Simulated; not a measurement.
# An N vacancy in wurtzite BN, 95 atoms, charge 0, part 2 of 3

unnamed code, PAW.

**3. Single point with HSE06**

Contents of in.yaml:

```yaml
crystal:
  lattice:
    - [7.622990, 0.000000, 0.000000]
    - [0.000000, 8.802271, 0.000000]
    - [0.000000, 0.000000, 8.406582]
  atoms:
    - { symbol: B, position: [0.999752, 0.167195, 0.000754] }
    - { symbol: B, position: [0.000611, 0.166584, 0.500692] }
    - { symbol: B, position: [0.333123, 0.167522, 0.001048] }
    - { symbol: B, position: [0.335184, 0.168366, 0.500920] }
    - { symbol: B, position: [0.166363, 0.417332, 0.000313] }
    - { symbol: B, position: [0.168813, 0.417418, 0.500297] }
    - { symbol: B, position: [0.999149, 0.667236, 0.000181] }
    - { symbol: B, position: [0.000361, 0.667304, 0.500574] }
    - { symbol: B, position: [0.666385, 0.167401, 0.001254] }
    - { symbol: B, position: [0.666726, 0.166995, 0.501130] }
    - { symbol: B, position: [0.499385, 0.417688, 0.000882] }
    - { symbol: B, position: [0.507875, 0.419050, 0.507866], spin: 0.25 }
    - { symbol: B, position: [0.330862, 0.668287, 0.997500] }
    - { symbol: B, position: [0.335064, 0.665954, 0.493293], spin: 0.25 }
    - { symbol: B, position: [0.166136, 0.917493, 0.999697] }
    - { symbol: B, position: [0.166805, 0.916614, 0.500098] }
    - { symbol: B, position: [0.833217, 0.417153, 0.001442] }
    - { symbol: B, position: [0.835157, 0.416466, 0.501203] }
    - { symbol: B, position: [0.665428, 0.667259, 0.000963] }
    - { symbol: B, position: [0.669920, 0.660894, 0.508676], spin: 0.25 }
    - { symbol: B, position: [0.499443, 0.917401, 0.000277] }
    - { symbol: B, position: [0.500220, 0.915688, 0.500280] }
    - { symbol: B, position: [0.832606, 0.917163, 0.001115] }
    - { symbol: B, position: [0.832285, 0.915287, 0.501072] }
    - { symbol: B, position: [0.166333, 0.084553, 0.250412] }
    - { symbol: B, position: [0.167073, 0.083642, 0.750308] }
    - { symbol: B, position: [0.999664, 0.334105, 0.250740] }
    - { symbol: B, position: [0.000633, 0.333504, 0.750794] }
    - { symbol: B, position: [0.499439, 0.084214, 0.250643] }
    - { symbol: B, position: [0.500272, 0.083703, 0.750716] }
    - { symbol: B, position: [0.333804, 0.335857, 0.251727] }
    - { symbol: B, position: [0.333776, 0.333593, 0.751268] }
    - { symbol: B, position: [0.164644, 0.584541, 0.248628] }
    - { symbol: B, position: [0.167744, 0.583251, 0.748452] }
    - { symbol: B, position: [0.998764, 0.834013, 0.250127] }
    - { symbol: B, position: [0.000273, 0.833469, 0.750324] }
    - { symbol: B, position: [0.832361, 0.083924, 0.250854] }
    - { symbol: B, position: [0.833569, 0.083453, 0.750810] }
    - { symbol: B, position: [0.665353, 0.335621, 0.251467] }
    - { symbol: B, position: [0.667850, 0.333366, 0.752117] }
    - { symbol: B, position: [0.490055, 0.588002, 0.243792], spin: 0.25 }
    - { symbol: B, position: [0.500915, 0.583440, 0.751247] }
    - { symbol: B, position: [0.331658, 0.834471, 0.248418] }
    - { symbol: B, position: [0.334179, 0.833400, 0.748270] }
    - { symbol: B, position: [0.830316, 0.583786, 0.251231] }
    - { symbol: B, position: [0.834557, 0.583109, 0.751993] }
    - { symbol: B, position: [0.664440, 0.832346, 0.251769] }
    - { symbol: B, position: [0.667033, 0.833671, 0.751469] }
    - { symbol: N, position: [0.999347, 0.167443, 0.187980] }
    - { symbol: N, position: [0.000439, 0.166708, 0.687848] }
    - { symbol: N, position: [0.333020, 0.168231, 0.188421] }
    - { symbol: N, position: [0.333963, 0.167218, 0.687821] }
    - { symbol: N, position: [0.165852, 0.417773, 0.187466] }
    - { symbol: N, position: [0.167504, 0.416801, 0.687366] }
    - { symbol: N, position: [0.997403, 0.667352, 0.187477] }
    - { symbol: N, position: [0.000926, 0.666803, 0.687211] }
    - { symbol: N, position: [0.665830, 0.168095, 0.188392] }
    - { symbol: N, position: [0.667192, 0.166919, 0.688219] }
    - { symbol: N, position: [0.498381, 0.419489, 0.189249] }
    - { symbol: N, position: [0.501624, 0.416376, 0.690347] }
    - { symbol: N, position: [0.328171, 0.669495, 0.182553] }
    - { symbol: N, position: [0.336213, 0.665732, 0.683299] }
    - { symbol: N, position: [0.165458, 0.918126, 0.187096] }
    - { symbol: N, position: [0.167117, 0.916714, 0.686791] }
    - { symbol: N, position: [0.832468, 0.417472, 0.188413] }
    - { symbol: N, position: [0.834437, 0.416655, 0.688563] }
    - { symbol: N, position: [0.662712, 0.666954, 0.189620] }
    - { symbol: N, position: [0.668697, 0.666607, 0.690640] }
    - { symbol: N, position: [0.498845, 0.917498, 0.187455] }
    - { symbol: N, position: [0.500486, 0.916869, 0.687336] }
    - { symbol: N, position: [0.831736, 0.917015, 0.188466] }
    - { symbol: N, position: [0.833472, 0.916660, 0.687880] }
    - { symbol: N, position: [0.167834, 0.084125, 0.437660] }
    - { symbol: N, position: [0.166438, 0.084015, 0.937575] }
    - { symbol: N, position: [0.001649, 0.333305, 0.437905] }
    - { symbol: N, position: [0.999817, 0.333752, 0.937996] }
    - { symbol: N, position: [0.500500, 0.083583, 0.437942] }
    - { symbol: N, position: [0.499740, 0.084059, 0.937936] }
    - { symbol: N, position: [0.337544, 0.338490, 0.438614] }
    - { symbol: N, position: [0.332950, 0.333937, 0.938209] }
    - { symbol: N, position: [0.168732, 0.583685, 0.435786] }
    - { symbol: N, position: [0.165777, 0.583809, 0.935680] }
    - { symbol: N, position: [0.999740, 0.833470, 0.437502] }
    - { symbol: N, position: [0.999347, 0.833883, 0.937488] }
    - { symbol: N, position: [0.832834, 0.083026, 0.438010] }
    - { symbol: N, position: [0.832979, 0.083805, 0.938167] }
    - { symbol: N, position: [0.667815, 0.335481, 0.438704] }
    - { symbol: N, position: [0.666601, 0.333989, 0.938889] }
    - { symbol: N, position: [0.498864, 0.584262, 0.937460] }
    - { symbol: N, position: [0.334564, 0.832015, 0.435603] }
    - { symbol: N, position: [0.332739, 0.834299, 0.935494] }
    - { symbol: N, position: [0.832939, 0.582103, 0.438545] }
    - { symbol: N, position: [0.832794, 0.583681, 0.938627] }
    - { symbol: N, position: [0.663668, 0.828530, 0.438744] }
    - { symbol: N, position: [0.666061, 0.834030, 0.938349] }
  symmetry: { detect: false }
kpoints:
  mp_grid: { grid: [1, 1, 1], shift: [0.25, 0.25, 0.25] }
hamiltonian:
  xc: hse06
magnetization:
  spin_polarized: true
scf:
  occupations: { method: fermi_dirac, width: 0.01 }
output:
  forces: true
  eigenvalues: true
  populations: true
  eigenstates: { kpoints: [[0.25, 0.25, 0.25]], e_range: [-6.0, 6.0], localisation: true }
```

Started as:

```bash
dft run in.yaml --threads 8 --pin off --max-ram 118750MiB --runs-dir r --events-out ev --progress --plain --backend cuda --devices 0, --max-vram 170GiB
```

What it wrote:

```text
Pseudopotentials: kind: paw
Functional definition: HSE06
  parameter a = 0.25
  parameter omega = 0.11/bohr
  exchange = pbe_x - a*pbe_x_sr(omega) + a*exact_x_sr(omega)
  correlation = pbe_c
Crystal: 95 atoms, lattice volume = 564.078 Å³
Basis set: ecut = 420 eV, 11009 PW (Γ), exchange–correlation on 108×120×120 points (8 copies of the dense FFT grid, shifted against one another)
Bands: 285, of which v1, the nominal top of the filled ones, is band 190 counted from 1 (189 counted from 0)
Symmetry: 1 space group operations
k-points: 1
Non-local potential: B, projectors of the file, l = 0: 2, l = 1: 2, l = 2: 1
Non-local potential: N, projectors of the file, l = 0: 2, l = 1: 2, l = 2: 1
PAW form: soft (Blöchl's): semilocal exchange-correlation on the pseudo side does not see the compensation charge
PAW frozen core: B, regenerated for the run's functional, and the local potential with it (the file was generated under x = pbe(κ = 0.804, μ = 0.2195149727645171), c = pbe(β = 0.06672455060314922))
PAW frozen core: N, regenerated for the run's functional, and the local potential with it (the file was generated under x = pbe(κ = 0.804, μ = 0.2195149727645171), c = pbe(β = 0.06672455060314922))
PAW one-centre angular grid: B, 110 points (default); XC on 64 Gauss nodes
PAW one-centre angular grid: N, 110 points (default); XC on 64 Gauss nodes
Initial density: superposition of atomic densities (chi_scale 0.1, normalization cell, long waves kept (reshape's long-wave potential 0.16 eV rms))
Starting moments: Σ|m| = 1 μB on 4 of 95 sites
Initial wavefunctions: pseudopotential atomic-orbital guess
Functional: x = pbe(κ = 0.804, μ = 0.2195149727645171), c = pbe(β = 0.06672455060314922), warm-up for x = pbe(κ = 0.804, μ = 0.2195149727645171) + 0.25 (exact − pbe) at short range (hse, ω = 0.20786987370883472 Å⁻¹), c = pbe(β = 0.06672455060314922); HSE06 as pw.x's `hse` composes it (authors' and Libxc's form: `xc: wpbeh`)
iter 1 solved again at ethr=2.53e-2 eV; its pass at ethr=1.00e-1 eV (dr2=9.60e1 eV) is discarded
SCF iter   1: F=—  HF=-25667.055103 eV  |F-HF|=—  |Δ(HF+E_count)|=         —  Δρ=7.24e-2 (↑7.24e-2 ↓7.24e-2)  dr2=9.60e1  dr2_m=7.64e-2  M=1.000 μB ∫|m|=1.045 μB  β_m=0.30  ethr=2.53e-2  ⟨swp⟩=2.0  Hψ=3195  notcnv=0
preconditioner: auto → none  [insulator: Δε(μ)=0.251 eV  Ē_g=18.002 eV  σ=0.010 eV  W_gap=1.00  n_scr=154 (ndim 8)  ℏωp=30.4 eV  f_vac=0.000  D(μ)=0.00/eV (n_scr^D=0)]
SCF iter   2: F=—  HF=-25640.891984 eV  |F-HF|=—  |Δ(HF+E_count)|=    2.62e1  Δρ=3.76e-2 (↑3.76e-2 ↓3.76e-2)  dr2=2.16e1  dr2_m=3.86e-2  M=1.000 μB ∫|m|=1.050 μB  β_m=0.30  ethr=2.53e-2  ⟨swp⟩=3.0  Hψ=1152  notcnv=0
[... 8 lines left out ...]
[... 1 line left out ...]
spin-set hold released at iteration 8 (site moments contracting): the magnetisation degrees of freedom join the quasi-Newton model from the next iteration; the mixer history was flushed
[... 3 lines left out ...]
SCF 1 stopped early in 11 iterations: F = -25635.843255 eV  dr2 = 4.74e-5
Initial density: handed on by an earlier stage of this run
Starting moments: Σ|m| = 1 μB on 4 of 95 sites; this step starts from the density that it was given
Initial wavefunctions: those handed on with the density
Functional: x = pbe(κ = 0.804, μ = 0.2195149727645171) + 0.25 (exact − pbe) at short range (hse, ω = 0.20786987370883472 Å⁻¹), c = pbe(β = 0.06672455060314922); HSE06 as pw.x's `hse` composes it (authors' and Libxc's form: `xc: wpbeh`)
[... 1 line left out ...]
Frozen-core exchange: fock
[... 1 line left out ...]
[... 1 line left out ...]
[... 3 lines left out ...]
[... 2 lines left out ...]
SCF 2 stopped early in 6 iterations: F = -25644.059275 eV  dr2 = 2.72e-5
  Residual-converged pass: ⟨swp⟩=4.0  Hψ=1330  notcnv=0  max |occ|·‖R‖ = 6.4e-6 eV (tolerance 6.7e-6 eV)  dr2=2.73e-5  dr2_m=9.23e-6  dr2_onsite=1.73e-6  max |Δocc| = 0.0e0
hybrid outer 1: dexx = +1.133e-1 eV, tail = 1.36e-4 eV
[... 6 lines left out ...]
[... 3 lines left out ...]
SCF 3 converged in 8 iterations: F = -25644.057807 eV  dr2 = 8.86e-10
  Residual-converged pass: ⟨swp⟩=3.0  Hψ=1023  notcnv=0  max |occ|·‖R‖ = 2.4e-7 eV (tolerance 2.7e-7 eV)  dr2=8.74e-10  dr2_m=5.16e-11  dr2_onsite=3.19e-11  max |Δocc| = 0.0e0
[... from here the SCF cycle lines were not kept, up to the last twenty ...]
hybrid outer 2: dexx = +1.827e-5 eV, tail = 1.08e-8 eV, Δε = 1.48e-3 eV (about 1.68e-5 eV left of the loop's levels), ΔF = 8.04e-3 eV/Å (tail 4.34e-4)
NSCF: frozen V_eff on 1 k-points
this state was not tested for a lower state beside it, because the functional holds exact exchange (a hybrid, or Hartree-Fock), whose exchange loop this test does not read (fock_operator); the stability check (scf.self_checks: high) cannot read this state: a pseudopotential is PAW: the check reads norm-conserving sets alone
hybrid SCF converged: 2 outer / 14 inner (+11 warm-up), last move |dexx| = 1.83e-5 eV, tail = 1.08e-8 eV
Magnetization: 1.0000 μB (190.0000 up, 189.0000 down)
Absolute magnetization: 1.1565 μB (∫|ρ↑−ρ↓|, with the PAW one-centre terms)
Spin contamination: 0.0135 ħ² per cell (⟨S²⟩ above its minimum at these occupations)
Per-site moments (μB) at R_I (Å): [(1.7031755483427604e-5, 0.6427236243768424), (7.594320154098505e-5, 0.6433262308795211), (6.715565877495324e-5, 0.6423339431167301), (-0.0003093835452671999, 0.6424074920586954), (8.823376075546361e-5, 0.6422355077712644), (4.409739319678286e-5, 0.6398350154131165), (0.00015952409588783706, 0.6412776365883299), (0.0038571663018531275, 0.6417611830932798), (0.0001 [...]
Free energy (F): -25644.057807 eV
Harris-Foulkes:  -25644.057807 eV  (|F-HF|=6.33e-10)
Internal energy: -25644.057807 eV  (E = F + TS)
E sigma→0 (E₀):  -25644.057807 eV
Fermi energy:    15.201379 eV
--- Per-component energies (eV) ---
  E_band       = 628.936991
  E_kinetic    = 8777.600580
  E_local      = -8505.515591  (includes V_loc(G=0)·N_el)
  E_nonlocal   = 2623.266384
  E_hartree    = 2444.131477
  E_xc         = -3583.555711
  E_vxc        = -4411.434390  (∫ρ·V_xc dr)
  E_exx        = -924.266820  (= α·E_x^exact, valence–valence)
  E_paw        = -9703.787794  (= ΣΔE_a)
  E_vpaw       = -894.715135  (= ΣTr[D̂ρ^β])
  E_aug_tail   = 0.004770  (compensation charges beyond the density's cutoff)
  E_ewald      = -16770.291495
  E_core_change = -1.643606  (= ΣΔE_core)
  E_smearing   = -0.000000  (= −TS)
  E_closure    = -0.000001  (closes the sum)
  Σ components = -25644.057807   (vs F -25644.057807, Δ=3.64e-12)
--- Forces (eV/Å), atoms counted from 1 ---
  atom   1  B     -0.00088217     0.00289403    -0.02257746
  atom   2  B      0.00321873     0.00046490    -0.01985112
[... 9 atoms left out ...]
  atom  12  B      0.00364582    -0.03122742     0.06049812
[... 1 atom left out ...]
  atom  14  B     -0.06553738     0.04095520     0.07030690
[... 5 atoms left out ...]
  atom  20  B      0.00148313    -0.00456683     0.04509045
[... 10 atoms left out ...]
  atom  31  B      0.02869666     0.03416002    -0.04997119
[... 9 atoms left out ...]
  atom  41  B     -0.05938465     0.04138868    -0.07705168
[... 17 atoms left out ...]
  atom  59  N     -0.01052397    -0.06682963    -0.06178852
  atom  60  N      0.00185891    -0.01964412     0.04855553
  atom  61  N     -0.03852454     0.01640613    -0.08592746
  atom  62  N     -0.00935581     0.01069618     0.06315503
[... 4 atoms left out ...]
  atom  67  N      0.07084351     0.03214247    -0.06529492
[... 11 atoms left out ...]
  atom  79  N     -0.01240542    -0.00970511     0.04393359
[... 1 atom left out ...]
  atom  81  N      0.01475986    -0.00561018     0.01917137
[... 5 atoms left out ...]
  atom  87  N      0.00509512     0.00507085     0.03710497
[... 4 atoms left out ...]
  atom  92  N      0.01084620    -0.00082092     0.03563176
[... 3 atoms left out ...]
  max |Σ_I F_I| component: 4.91e-5 eV/Å
--- Band table (eV) ---
[... 2 lines left out ...]
--- Löwdin populations: 95 sites ---
  site symbol       q [e]    m [muB]
     0      B      2.6539     0.0000
     1      B      2.6531     0.0002
[... 9 atoms left out ...]
    11      B      2.7580     0.1574
[... 1 atom left out ...]
    13      B      2.7254    -0.0083
[... 5 atoms left out ...]
    19      B      2.7670     0.1966
[... 20 atoms left out ...]
    40      B      2.8434     0.4762
[... 18 atoms left out ...]
    59      N      5.3039     0.0090
[... 18 atoms left out ...]
    78      N      5.3117     0.0002
[... 1 atom left out ...]
    80      N      5.3042     0.0061
[... 5 atoms left out ...]
    86      N      5.3031     0.0029
[... 4 atoms left out ...]
    91      N      5.3021     0.0030
[... 3 atoms left out ...]
  spilling = 0.003926 (of n_electrons = 379.000000)
```

Wall time 19 s (1 × NVIDIA GB200 with 8 threads of Arm Neoverse-V2, shared host); peak host memory 2.8 GiB.

At the single k point (¼, ¼, ¼) the filled levels end at 14.227 eV and the empty ones begin at 16.176 eV, a spacing of 1.95 eV.

The states next to the gap (eigenstates.tsv), from the top filled level:

| level (eV) | spin | filling | atoms sharing it | main element | its share | largest atom |
| --- | --- | --- | --- | --- | --- | --- |
| 0.00 | up | 1.00 | 7.3 | B | 0.77 | B41 (0.29) |
| 1.95 | down | 0.00 | 9.5 | B | 0.77 | B14 (0.20) |
| 2.07 | up | 0.00 | 7.0 | B | 0.77 | B14 (0.33) |
| 2.17 | up | 0.00 | 7.5 | B | 0.76 | B12 (0.25) |
| 2.48 | down | 0.00 | 11.4 | B | 0.74 | B41 (0.21) |

The largest force by HSE06 is 0.11 eV/Å, on B41: the geometry is not this level's minimum.

Largest Löwdin moments: B41 +0.48, B20 +0.20, B12 +0.16.

**4. Elastic band between the two sites**

Contents of in.yaml:

```yaml
crystal:
  lattice:
    - [7.622990, 0.000000, 0.000000]
    - [0.000000, 8.802271, 0.000000]
    - [0.000000, 0.000000, 8.406582]
  atoms:
    - { symbol: B, position: [0.999752, 0.167195, 0.000754] }
    - { symbol: B, position: [0.000611, 0.166584, 0.500692] }
    - { symbol: B, position: [0.333123, 0.167522, 0.001048] }
    - { symbol: B, position: [0.335184, 0.168366, 0.500920] }
    # ... 7 atom lines left out here ...
    - { symbol: B, position: [0.507875, 0.419050, 0.507866], spin: 0.25 }
    # ... 1 atom line left out here ...
    - { symbol: B, position: [0.335064, 0.665954, 0.493293], spin: 0.25 }
    # ... 5 atom lines left out here ...
    - { symbol: B, position: [0.669920, 0.660894, 0.508676], spin: 0.25 }
    # ... 20 atom lines left out here ...
    - { symbol: B, position: [0.490055, 0.588002, 0.243792], spin: 0.25 }
    # ... 18 atom lines left out here ...
    - { symbol: N, position: [0.501624, 0.416376, 0.690347] }
    # ... 18 atom lines left out here ...
    - { symbol: N, position: [0.337544, 0.338490, 0.438614] }
    # ... 1 atom line left out here ...
    - { symbol: N, position: [0.168732, 0.583685, 0.435786] }
    # ... 5 atom lines left out here ...
    - { symbol: N, position: [0.667815, 0.335481, 0.438704] }
    # ... 4 atom lines left out here ...
    - { symbol: N, position: [0.832939, 0.582103, 0.438545] }
    # ... 3 atom lines left out here ...
  symmetry: { detect: false }
kpoints:
  mp_grid: { grid: [1, 1, 1], shift: [0.25, 0.25, 0.25] }
hamiltonian:
  xc: pbesol
magnetization:
  spin_polarized: true
scf:
  occupations: { method: fermi_dirac, width: 0.01 }
neb:
  images: 5
  f_tol: 0.06
  max_iterations: 90
  relax_end_points: true
  final_atoms:
    - { symbol: B, position: [0.999752, 0.167195, 0.000754] }
    - { symbol: B, position: [0.000611, 0.166584, 0.500692] }
    - { symbol: B, position: [0.333123, 0.167522, 0.001048] }
    - { symbol: B, position: [0.335184, 0.168366, 0.500920] }
    # ... 7 atom lines left out here ...
    - { symbol: B, position: [0.507875, 0.419050, 0.507866], spin: 0.25 }
    # ... 1 atom line left out here ...
    - { symbol: B, position: [0.335064, 0.665954, 0.493293], spin: 0.25 }
    # ... 5 atom lines left out here ...
    - { symbol: B, position: [0.669920, 0.660894, 0.508676], spin: 0.25 }
    # ... 20 atom lines left out here ...
    - { symbol: B, position: [0.490055, 0.588002, 0.243792], spin: 0.25 }
    # ... 18 atom lines left out here ...
    - { symbol: N, position: [0.501624, 0.416376, 0.690347] }
    # ... 18 atom lines left out here ...
    - { symbol: N, position: [0.337544, 0.338490, 0.438614] }
    # ... 1 atom line left out here ...
    - { symbol: N, position: [0.500000, 0.583330, 0.437620] }
    # ... 5 atom lines left out here ...
    - { symbol: N, position: [0.667815, 0.335481, 0.438704] }
    # ... 4 atom lines left out here ...
    - { symbol: N, position: [0.832939, 0.582103, 0.438545] }
    # ... 3 atom lines left out here ...
```

Started as:

```bash
dft run in.yaml --threads 8 --pin off --max-ram 118750MiB --runs-dir r --events-out ev --progress --plain --backend cuda --devices 0, --max-vram 170GiB
```

Only the run's report was kept, not its log:

| item | value |
| --- | --- |
| plane waves | 11009 |
| k points | 1 |
| bands | 285 |
| electrons | 379 |
| SCF iterations of the last step | 7 |
| free energy (eV) | -25230.8084 |
| E at zero smearing (eV) | -25230.8084 |
| Fermi energy (eV) | 13.839 |
| magnetisation (μB) | 1.000 |
| largest force (eV/Å) | 0.063 on atom 14 |

Wall time 51 s (1 × NVIDIA GB200 with 8 threads of Arm Neoverse-V2, shared host); peak host memory 2.7 GiB.

The converged band, image by image:

```csv
image,path (Å),energy (eV),N81: x,y,z (Å)
0,0.00,0.000,1.286,5.138,3.663
1,0.62,1.416,1.583,5.013,3.613
2,1.24,3.751,2.071,4.843,3.551
3,1.85,5.267,2.597,4.741,3.679
4,2.42,3.469,3.079,4.909,3.609
5,2.98,0.710,3.540,5.076,3.663
6,3.54,0.005,3.796,5.133,3.661
```

At the highest image the nearest atoms to N81 are B14 at 1.45 Å, B12 at 1.62 Å, B6 at 1.67 Å, B41 at 2.01 Å, N79 at 2.06 Å.

The barrier read from these images is 5.27 eV, at the single k point (¼, ¼, ¼) in a cell of 95 atoms; the order of the top was left open.

[end of part 2 of 3]
